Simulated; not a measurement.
# Re2Pd: one candidate structure, part 2 of 2

Where does Re2Pd go from the start given, fluorite type (Fm-3m, No. 225)?

DFT PBE, scalar-relativistic, plane waves, PAW. Earlier steps stand in the parts before.

**4. The relaxation**

The input, input.yaml:

```yaml
crystal:
  lattice:
    - [0.0, 2.9696239689, 2.9696239689]
    - [2.9696239689, 0.0, 2.9696239689]
    - [2.9696239689, 2.9696239689, 0.0]
  atoms:
    - { symbol: Re, position: [0.25, 0.25, 0.25] }
    - { symbol: Re, position: [0.75, 0.75, 0.75] }
    - { symbol: Pd, position: [0.0, 0.0, 0.0] }
basis:
  ecutwfc: 420
kpoints:
  mp_grid: { grid: [14, 14, 14] }
hamiltonian:
  xc: pbe
scf:
  occupations: { method: gaussian, width: 0.1 }
output:
  forces: true
  stress: true
  eigenvalues: true
  write_density: true
  write_potential: true
  elf: true
  volumetric_format: npy
relax:
  adjacent_minimum: "off"
  f_tol: 0.01
  max_steps: 80
  cell: { stress_tol: 0.05 }
```

Run with:

```
dft run input.yaml --threads 1 --pin off --max-ram 2560MiB --backend cpu --events-out ev --progress --plain --runs-dir out
```

What it wrote (excerpt; [...] marks lines left out):

```text
Warning: RAYON_NUM_THREADS=1 ignored (pool sized by the plan → 1); use --threads N
[...]
Pseudopotentials: kind: paw
Pseudopotential: Re, paw, valence charge 15, recommended cutoff 420 eV (normal), Re.paw
Pseudopotential: Pd, paw, valence charge 18, recommended cutoff 420 eV (normal), Pd.paw
Functional definition: PBE
[...]
Crystal: 3 atoms, lattice volume = 52.376 Å³
Basis set: ecut = 420 eV, 965 PW (Γ), exchange–correlation on 60×60×60 points (8 copies of the dense FFT grid, shifted against one another)
Bands: 29, of which v1, the nominal top of the filled ones, is band 24 counted from 1 (23 counted from 0)
Symmetry: 48 space group operations
Space group: Fm-3m (ITA 225), of the structure as read, at distance tolerance 3.7e-5 Å
k-points: 104 of 2744
[...]
SCF iter   1: F=—  HF=-28705.022592 eV  |F-HF|=—  |Δ(HF+E_count)|=         —  Δρ=1.02e-2  dr2=7.05e-2  ethr=1.77e-3  ⟨swp⟩=5.7  Hψ=11616  notcnv=0
[...]
  atom   3  Pd    -0.00000000     0.00000000    -0.00000000
[...]
--- Stress (GPa, compression-positive) ---
       -0.003121       0.000000      -0.000000
        0.000000      -0.003121       0.000000
       -0.000000       0.000000      -0.003121
  P = ⅓ Tr σ = -0.0031 GPa (-0.031 kbar)
--- Band table (eV; the first three rows and the last of 104) ---
[...]
--- Relaxed structure (3 steps of the walk, 2 accepted, 1 SCFs on fresh bases) ---
  F+E_penalty+E_count = -28705.01529310 eV   max|allowed force component| = 6.630e-17 eV/Å   (the final SCF, on the basis selected at the relaxed cell)
  cell:  # Å, volume = 52.4817 Å³
    - [5.09537203289559e-35, 2.9716152742537165, 2.9716152742537165]
    - [2.9716152742537165, -2.292917414803016e-34, 2.9716152742537165]
    - [2.9716152742537165, 2.9716152742537165, -1.2738430082238975e-34]
  atoms:
    - { symbol: Re, position: [0.25000000000000006, 0.25000000000000006, 0.25000000000000006] }
    - { symbol: Re, position: [0.7499999999999999, 0.7499999999999999, 0.7499999999999999] }
    - { symbol: Pd, position: [-8.648652398285382e-36, 4.355993356011921e-36, 9.359404141350334e-37] }
```

Wall time 34 s (1 thread of Arm Neoverse V1, shared host); peak memory 0.42 GiB.

The steps of the relaxation:

```
step  E - E(step 1) (eV/cell)  largest force component (eV/Å)  pressure (GPa)  volume (Å³)
   1                   0.0000                          0.0000            0.47        52.38
   2                   0.0003                          0.0000           -0.64        52.63
   3                  -0.0001                          0.0000            0.00        52.48
   4                  -0.0002                          0.0000            0.00        52.48
```

Step 1 is the start. Step 4 repeats the geometry before it on a plane-wave basis chosen anew for that cell, so its energy need not be comparable with the rows above. Step 2 was tried and not accepted.

Lengths and angles in the start's conventional setting:

|  | before | after | change |
| --- | --- | --- | --- |
| a (Å) | 5.939 | 5.943 | +0.1 % |
| b (Å) | 5.939 | 5.943 | +0.1 % |
| c (Å) | 5.939 | 5.943 | +0.1 % |
| volume (Å³/atom) | 17.46 | 17.49 | +0.2 % |
| shortest distance (Å) | 2.572 | 2.573 | +0.1 % |
| space group (0.01 Å) | Fm-3m | Fm-3m | same |

Forces and stress were held to the start's 48 operations: a distortion of lower symmetry was not tested.

The maps below are laid out on this run's own conventional cell (a, b, c = 5.943, 5.943, 5.943 Å).

Density in a lattice plane of the grid's cell (edges 5.94 and 5.94 Å, at 0.250 of the third edge), which holds Re.

Ten even steps from ' ' (0.18 e/Å³) to '@' (6.74 e/Å³):
```
                                                
          ......                  ......        
      ..::++**++::..          ..::++**++::..    
      ::**@@@@@@**::          ::**@@@@@@**::    
    ..--##@@@@@@##--..      ..--##@@@@@@##--..  
      ::**@@@@@@**::          ::**@@@@@@**::    
      ..::++**++::..          ..::++**++::..    
          ......                  ......        
                                                
                                                
                                                
          ......                  ......        
      ..::++**++::..          ..::++**++::..    
      ::**@@@@@@**::          ::**@@@@@@**::    
    ..--##@@@@@@##--..      ..--##@@@@@@##--..  
      ::**@@@@@@**::          ::**@@@@@@**::    
      ..::++**++::..          ..::++**++::..    
          ......                  ......        
                                                
                                                
```
Columns run along the first of these edges and rows up along the second, over one cell in 24 and 20 even steps from the bottom left corner. Atoms in the plane (fractional): Re at (0.25, 0.25), Re at (0.75, 0.75), Re at (0.25, 0.75), Re at (0.75, 0.25).

ELF in the same plane.

Ten even steps from ' ' (0.23) to '@' (0.72):
```
    ......::::........      ......::::........  
....    ..--==--..    ......    ..--==--..    ..
--::  ..++%%@@%%++..  ::--::  ..++%%@@%%++..  ::
--::..++@@%%##%%@@++..::--::..++@@%%##%%@@++..::
==::::##@@++  ++@@##::::==::::##@@++  ++@@##::::
--::..++@@%%##%%@@++..::--::..++@@%%##%%@@++..::
--::  ..++%%@@%%++..  ::--::  ..++%%@@%%++..  ::
....    ..--==--..    ......    ..--==--..    ..
    ........::::......      ........::::......  
    ..::--======--::..      ..::--======--::..  
    ......::::........      ......::::........  
....    ..--==--..    ......    ..--==--..    ..
--::  ..++%%@@%%++..  ::--::  ..++%%@@%%++..  ::
--::..++@@%%##%%@@++..::--::..++@@%%##%%@@++..::
==::::##@@++  ++@@##::::==::::##@@++  ++@@##::::
--::..++@@%%##%%@@++..::--::..++@@%%##%%@@++..::
--::  ..++%%@@%%++..  ::--::  ..++%%@@%%++..  ::
....    ..--==--..    ......    ..--==--..    ..
    ........::::......      ........::::......  
    ..::--======--::..      ..::--======--::..  
```
Columns run along the first of these edges and rows up along the second, over one cell in 24 and 20 even steps from the bottom left corner. Atoms in the plane (fractional): Re at (0.25, 0.25), Re at (0.75, 0.75), Re at (0.25, 0.75), Re at (0.75, 0.25).

Both are smooth fields of the valence electrons: close to the nuclei they are not physical.

**5. Variant: hubbard.sites [{species: Pd, l: d, u_eff: 4.0}], hubbard.double_counting fll, n_extra_bands 4**

Edit input.yaml of step 4 so:

```diff
@@ -15,12 +15,10 @@
   xc: pbe
+  hubbard: { sites: [{ species: Pd, l: d, u_eff: 4.0 }], double_counting: fll }
 scf:
   occupations: { method: gaussian, width: 0.1 }
+  n_extra_bands: 4
 output:
   forces: true
+  eigenvalues: true
   stress: true
-  eigenvalues: true
-  write_density: true
-  write_potential: true
-  elf: true
-  volumetric_format: npy
 relax:
```

Run with:

```
dft run input.yaml --threads 1 --pin off --max-ram 2560MiB --backend cpu --events-out ev --progress --plain --runs-dir out
```

What it wrote (excerpt; [...] marks lines left out):

```text
Warning: RAYON_NUM_THREADS=1 ignored (pool sized by the plan → 1); use --threads N
Re: projections on atomic orbitals take those of the free atom [Kr 4d10 4f14] 5s2 5p6 5d5 6s2, of charge +0.00 (hamiltonian.pseudopotentials.projection_atoms); the dataset's partial waves leave at most 7.1e-5 of an orbital's norm unspanned inside its sphere
Pd: projections on atomic orbitals take those of the free atom [Ar 3d10] 4s2 4p6 4d10, of charge +0.00 (hamiltonian.pseudopotentials.projection_atoms); the dataset's partial waves leave at most 1.0e-5 of an orbital's norm unspanned inside its sphere
scf.n_extra_bands = 4 over 24 filled bands (N_el = 48.0): the run solves 28 bands
[...]
[... 4 set-up lines as earlier in the session ...]
[...]
  atom   3  Pd    -0.00000000     0.00000000    -0.00000000
[...]
--- Stress (GPa, compression-positive) ---
       -0.046084      -0.000000      -0.000000
        0.000000      -0.046084       0.000000
       -0.000000       0.000000      -0.046084
  P = ⅓ Tr σ = -0.0461 GPa (-0.461 kbar)
--- Band table (eV; the first three rows and the last of 104) ---
[...]
Occupation matrices written to <dir>
--- Relaxed structure (3 steps of the walk, 2 accepted, 1 SCFs on fresh bases) ---
  F+E_penalty+E_count = -28703.38000551 eV   max|allowed force component| = 3.701e-17 eV/Å   (the final SCF, on the basis selected at the relaxed cell)
  cell:  # Å, volume = 52.8348 Å³
    - [1.019074406579118e-34, 2.9782647892601455, 2.9782647892601455]
    - [2.9782647892601455, -1.019074406579118e-34, 2.9782647892601455]
    - [2.9782647892601455, 2.9782647892601455, -5.09537203289559e-35]
  atoms:
    - { symbol: Re, position: [0.25, 0.25, 0.25] }
    - { symbol: Re, position: [0.75, 0.75, 0.75] }
    - { symbol: Pd, position: [2.642448312088006e-35, -1.2026482464336622e-35, -2.6030402946507417e-35] }
```

Wall time 46 s (1 thread of Arm Neoverse V1, shared host); peak memory 0.51 GiB.

```
    run     ending                                          energy change  pressure (GPa)  gap (eV)  force (eV/Å)  cycles  time
 step 4  converged                                                      0             0.0      0.00          0.00       -  34 s
variant  converged  +545.1 meV/atom (U changed: no physical gain or loss)             0.0      0.00          0.00       -  46 s
```

Changing the Hubbard U and band count moves the energy by +545.1 meV/atom, and the final volume goes from 52.48 to 52.83 Å³. The U term adds an energy of its own, so the shift says nothing about which run is better.

**6. Results**

The summary covers parts 1 to 2. Changes of volume or cell count from the first structure of part 1.

Formation energies count from the elements, computed with the same settings in runs not shown here.

| quantity | value |
| --- | --- |
| cell (conventional) | a = 5.943 Å, b = 5.943 Å, c = 5.943 Å, α = 90.00°, β = 90.00°, γ = 90.00° |
| space group | Fm-3m (No. 225) |
| volume | 17.49 Å³/atom |
| gap on the mesh | none (metal) |
| formation energy from the elements | +1.334 eV/atom |

In words: The space group stayed Fm-3m, and from the first guess the volume went from 14.02 to 17.49 Å³/atom. The formation energy of +1.33 eV/atom is positive, so the elements lie lower than this structure; another structure of the compound can lie lower. Spin-orbit coupling is left out for Re.
